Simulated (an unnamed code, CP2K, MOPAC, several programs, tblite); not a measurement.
Energy against volume for an ordered 4-atom cell of CdHgO2 on the zincblende lattice (P-4m2), at fixed shape and fractional coordinates, computed by several methods (PBE and r2SCAN, where shown, with plane waves in the unnamed code); the cell shown is that of r2SCAN. With free coordinates or axes held, a curve is too stiff, and on another method's shape its minimum isn't the method's own volume. Space group P-4m2 (No. 115), tetragonal; a = 3.641 Å, c = 5.133 Å in the conventional setting, 17.01 Å³ an atom. Around Cd lie 4 O at 2.19 Å; around O lie 2 Cd at 2.19 Å and 2 Hg at 2.26 Å; around Hg lie 4 O at 2.26 Å. Computed, not measured; no magnetism was allowed, and whether the structure is a known phase isn't checked. Energies count from each curve's lowest point; fits are third-order Birch-Murnaghan.

```
CELL_PARAMETERS angstrom
3.64129 0.00000 0.00000
0.00000 3.64129 0.00000
0.00000 0.00000 5.13289
ATOMIC_POSITIONS crystal
Cd 0.00000 0.00000 0.00000
O 0.00000 0.50000 0.23797
Hg 0.50000 0.50000 0.50000
O 0.50000 0.00000 0.76203
```

**Question.** GFN1-xTB (tblite), on the shape of the cell shown, as a cluster of 72 atoms at the zone centre, gives
```
V (Å³/atom)  E (meV/atom)
     14.973         20.12
     15.993          0.00
     17.014          0.94
     18.035         18.27
     19.056         48.54
```
What equilibrium volume and bulk modulus follow?

**Answer.** V₀ = 16.44 Å³ an atom and B₀ = 47 GPa.

**Question.** PBE, on the shape of its own relaxed cell, gives
```tsv
V (Å³/atom)	E (meV/atom)
16.645	19.28
17.176	4.55
17.707	0.00
18.238	3.99
18.770	15.22
```
What equilibrium volume and bulk modulus follow?

**Answer.** V₀ = 17.71 Å³ an atom and B₀ = 86 GPa.

GFN2-xTB (tblite), on the shape of the cell shown, as a cluster of 72 atoms at the zone centre:
```csv
V (Å³/atom),E (meV/atom)
14.973,6.65
15.993,0.00
17.014,3.41
18.035,15.25
19.056,35.12
```
The fit gives a pressure derivative B′ of 0.5, outside the usual 2 to 7: a trait of the method or a rough curve, so no modulus is quoted.

**Question.** PM7 (MOPAC), on the shape of the cell shown, as a cluster of 72 atoms at the zone centre, gives
```
V (Å³/atom)  E (meV/atom)
     14.973         47.81
     15.993          0.00
     17.014         43.96
     18.035        150.66
     19.056        297.34
```
What equilibrium volume and bulk modulus follow?

**Answer.** V₀ = 15.95 Å³ an atom and B₀ = 228 GPa.

PBE/SZV (CP2K), on the shape of the cell shown:

| V (Å³/atom) | E (meV/atom) |
| --- | --- |
| 14.973 | 280.67 |
| 15.993 | 125.45 |
| 17.014 | 39.50 |
| 18.035 | 1.98 |
| 19.056 | 0.00 |

V₀ = 18.61 Å³ an atom and B₀ = 82 GPa. The lowest point lies at an end of the range, so the fit is barely bracketed.

Wall times, where recorded: PBE single point in the unnamed code (5 runs, 4 atoms), 3 to 3.1 s each on 2 threads. They ran on Arm Neoverse V1. The hosts were shared, so the times are rough. The unnamed code was a development build.
